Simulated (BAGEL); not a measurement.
# B3LYP/6-31G(d) (density fitting with qzvpp-jkfit, spherical functions) run of CH3F3Si (SiMeF3)

Aim: the energy change on altering one bond length of CH3F3Si (SiMeF3) at B3LYP/6-31G* (density fitting with qzvpp-jkfit, spherical functions), from 2 runs. 

The calculation is run with BAGEL 1.2.2.

4 further runs of the same task are left out: 2 that didn't finish, 2 set aside as unsound or not needed.

## Step 1: The structure to begin with

CH3F3Si: 8 atoms, total charge 0, spin state singlet. SMILES: `C[Si](F)(F)F`. The shape is that of a GFN2-xTB optimisation.

Bond lengths: Si1–C2 1.870 Å, Si1–F6 1.587 Å, Si1–F7 1.587 Å, Si1–F8 1.587 Å, C2–H3 1.086 Å, C2–H4 1.087 Å, C2–H5 1.087 Å. Some angles: C2–Si1–F6 114.4°, C2–Si1–F7 114.2°, C2–Si1–F8 114.4°, F6–Si1–F7 104.3°, F6–Si1–F8 104.0°, F7–Si1–F8 104.3°, Si1–C2–H3 111.3°, Si1–C2–H4 111.3°, Si1–C2–H5 111.3°, H3–C2–H4 107.6°.

## Step 2: A single-point energy at B3LYP/6-31G(d) (density fitting with qzvpp-jkfit, spherical functions)

job.json reads:

```json
{ "bagel" : [

{
  "title" : "molecule",
  "basis" : "6-31gs.json",
  "df_basis" : "qzvpp-jkfit",
  "angstrom" : "true",
  "geometry" : [
    { "atom" : "Si", "xyz" : [      -0.001490,       0.002900,      -0.837970 ] },
    { "atom" : "C", "xyz" : [       0.001870,      -0.002810,       1.032360 ] },
    { "atom" : "H", "xyz" : [      -1.008150,       0.052670,       1.428860 ] },
    { "atom" : "H", "xyz" : [       0.557480,       0.842940,       1.428490 ] },
    { "atom" : "H", "xyz" : [       0.458820,      -0.908230,       1.423800 ] },
    { "atom" : "F", "xyz" : [       1.442290,      -0.020010,      -1.496840 ] },
    { "atom" : "F", "xyz" : [      -0.707120,       1.269360,      -1.483570 ] },
    { "atom" : "F", "xyz" : [      -0.743700,      -1.236820,      -1.495130 ] }
  ]
},

{
  "title" : "ks",
  "xc_func" : "b3lyp"
},

{
  "title" : "print",
  "file" : "orbitals.molden",
  "orbitals" : "true"
}

]}
```

The basis set 6-31G* is read from a file made from the Basis Set Exchange's data (not shown).

Run with:

```sh
$ BAGEL_NUM_THREADS=1 BAGEL job.json > job.out
```

Output:

```text
* using 1 threads per process

  ===============================================================
  ===============================================================

  *** Geometry ***

  { "atom" : "Si", "xyz" : [     -0.002816,      0.005480,     -1.583534 ] },
  { "atom" : "C", "xyz" : [      0.003534,     -0.005310,      1.950878 ] },
  { "atom" : "H", "xyz" : [     -1.905127,      0.099532,      2.700154 ] },
  { "atom" : "H", "xyz" : [      1.053485,      1.592926,      2.699455 ] },
  { "atom" : "H", "xyz" : [      0.867044,     -1.716306,      2.690592 ] },
  { "atom" : "F", "xyz" : [      2.725533,     -0.037813,     -2.828618 ] },
  { "atom" : "F", "xyz" : [     -1.336263,      2.398743,     -2.803541 ] },
  { "atom" : "F", "xyz" : [     -1.405389,     -2.337251,     -2.825386 ] },

  Number of auxiliary basis functions:      488

  Since a DF basis is specified, we compute 2- and 3-index integrals:
    o Being stored without compression. Storage requirement is 0.025 GB

  Number of basis functions:       80
  Number of electrons      :       50

    * METHOD: MOLECULE                             0.17

  *** Kohn-Sham DFT ***

    * Removing 14852 points whose weight is below 1.00e-10
    * Grid points: 104396

  === Nuclear Repulsion ===
   261.9277949919

       - DIIS with orbital gradients will be used.

  === KS iteration (b3lyp / 6-31gs.json) ===
      0       -590.15101430          0.12615319           0.33
      1       -463.17684637          0.16409722           0.28
      2       -546.95451594          0.14549758           0.36
      3       -613.33160254          0.09742601           0.28
      4       -617.09604493          0.12423781           0.28
      5       -617.55525233          0.12349460           0.28
      6       -628.60107429          0.03145175           0.28
      7       -628.34871773          0.03753421           0.28
      8       -629.10974228          0.00638176           0.28
      9       -629.12947429          0.00157525           0.28
     10       -629.13054924          0.00026072           0.30
     11       -629.13057460          0.00007638           0.29
     12       -629.13057642          0.00004151           0.29
     13       -629.13057704          0.00001753           0.29
     14       -629.13057718          0.00000259           0.29
     15       -629.13057719          0.00000150           0.29
     16       -629.13057719          0.00000024           0.30
     17       -629.13057719          0.00000004           0.32
     18       -629.13057719          0.00000001           0.31
     19       -629.13057719          0.00000001           0.30
     20       -629.13057719          0.00000000           0.30
    * SCF iteration converged.

    * Permanent dipole moment:
           (   -0.001985,     0.001032,    -1.114943) a.u.

    * METHOD: KS                                   6.65

    * METHOD: PRINT                                0.01

  ===============================================================
```

It took 7.2 s on 1 thread of Intel Xeon 6975P-C (Granite Rapids), shared host; peak memory 0.42 GiB.

## Step 3: The distorted shape

dft.json reads:

```json
{ "bagel" : [

{
  "title" : "molecule",
  "basis" : "6-31gs.json",
  "df_basis" : "qzvpp-jkfit",
  "angstrom" : true,
  "geometry" : [
    { "atom" : "Si", "xyz" : [       0.592274,       0.994670,      -0.312245 ] },
    { "atom" : "C", "xyz" : [       0.595634,       0.988960,       1.558085 ] },
    { "atom" : "H", "xyz" : [      -0.414386,       1.044440,       1.954585 ] },
    { "atom" : "H", "xyz" : [       1.151244,       1.834710,       1.954215 ] },
    { "atom" : "H", "xyz" : [       1.052584,       0.083540,       1.949525 ] },
    { "atom" : "F", "xyz" : [       2.036054,       0.971760,      -0.971115 ] },
    { "atom" : "F", "xyz" : [      -0.113356,       2.261130,      -0.957845 ] },
    { "atom" : "F", "xyz" : [      -0.743700,      -1.236820,      -1.495130 ] }
  ]
},

{ "title" : "ks", "xc_func" : "b3lyp" },

{ "title" : "print", "file" : "orbitals.molden", "orbitals" : true }

]}
```

The basis set 6-31G* is read from a file made from the Basis Set Exchange's data (not shown).

Run with:

```sh
$ BAGEL_NUM_THREADS=1 BAGEL dft.json > dft.out
```

Output:

```text
* using 1 threads per process

  ===============================================================
  ===============================================================

  *** Geometry ***

  { "atom" : "Si", "xyz" : [      1.119236,      1.879654,     -0.590058 ] },
  { "atom" : "C", "xyz" : [      1.125585,      1.868864,      2.944354 ] },
  { "atom" : "H", "xyz" : [     -0.783076,      1.973706,      3.693630 ] },
  { "atom" : "H", "xyz" : [      2.175536,      3.467099,      3.692931 ] },
  { "atom" : "H", "xyz" : [      1.989095,      0.157868,      3.684068 ] },
  { "atom" : "F", "xyz" : [      3.847584,      1.836360,     -1.835141 ] },
  { "atom" : "F", "xyz" : [     -0.214212,      4.272916,     -1.810065 ] },
  { "atom" : "F", "xyz" : [     -1.405389,     -2.337251,     -2.825386 ] },

  Number of auxiliary basis functions:      488

  Since a DF basis is specified, we compute 2- and 3-index integrals:
    o Being stored without compression. Storage requirement is 0.025 GB

  Number of basis functions:       80
  Number of electrons      :       50

    * METHOD: MOLECULE                             0.26

  *** Kohn-Sham DFT ***

    * Removing 13573 points whose weight is below 1.00e-10
    * Grid points: 105675

  === Nuclear Repulsion ===
   229.2297043892

       - DIIS with orbital gradients will be used.

  === KS iteration (b3lyp / 6-31gs.json) ===
      0       -572.93237600          0.11971094           0.43
      1       -425.58643420          0.21222793           0.48
      2       -546.06837150          0.16084915           0.40
      3       -605.88623779          0.17707841           0.39
      4       -627.07540931          0.05759585           0.38
      5       -616.73647288          0.06195042           0.38
      6       -627.23992112          0.04682607           0.39
      7       -627.87955864          0.03679282           0.42
      8       -628.39447974          0.02612570           0.39
      9       -628.70879250          0.01577601           0.38
     10       -628.80618938          0.01189834           0.38
     11       -628.45358864          0.02527755           0.39
     12       -628.93264582          0.00073464           0.36
     13       -628.93295592          0.00041834           0.37
     14       -628.93301816          0.00022174           0.35
     15       -628.93304509          0.00008303           0.35
     16       -628.93304981          0.00001565           0.37
     17       -628.93304995          0.00000836           0.35
     18       -628.93304999          0.00000221           0.37
     19       -628.93305000          0.00000055           0.38
     20       -628.93305000          0.00000010           0.37
     21       -628.93305000          0.00000012           0.37
     22       -628.93305000          0.00000001           0.36
     23       -628.93305000          0.00000001           0.38
    * SCF iteration converged.

    * Permanent dipole moment:
           (   -0.826503,    -1.371857,    -1.974737) a.u.

    * METHOD: KS                                   9.79

    * METHOD: PRINT                                0.01

  ===============================================================
```

It took 11 s on 1 thread of Intel Xeon 6975P-C (Granite Rapids), shared host; peak memory 0.42 GiB.

## Step 4: Summary of results

At B3LYP/6-31G* (density fitting with qzvpp-jkfit, spherical functions):

| quantity | value |
| --- | --- |
| first shape: total energy | -629.13058 Eh |
| first shape: dipole moment | 2.83 D |
| first shape: HOMO energy | -10.09 eV |
| first shape: LUMO energy | 1.24 eV |
| first shape: HOMO–LUMO gap | 11.33 eV |
| distorted shape: total energy | -628.93305 Eh |
| distorted shape: dipole moment | 6.46 D |
| distorted shape: HOMO energy | -7.08 eV |
| distorted shape: LUMO energy | -3.72 eV |
| distorted shape: HOMO–LUMO gap | 3.36 eV |
| energy change with the Si1–F8 bond stretched from 1.587 to 2.857 Å | 5.375 eV |

What this shows: One bond (distorted shape) is far stretched, which a spin-restricted single reference describes badly; a broken-symmetry solution may lie lower. With the Si1–F8 bond stretched from 1.587 to 2.857 Å the energy rises by 5.37 eV (124 kcal/mol). The first shape isn't relaxed at this level, so the change isn't measured from a minimum. A restricted reference can't describe the breaking bond well at this length.
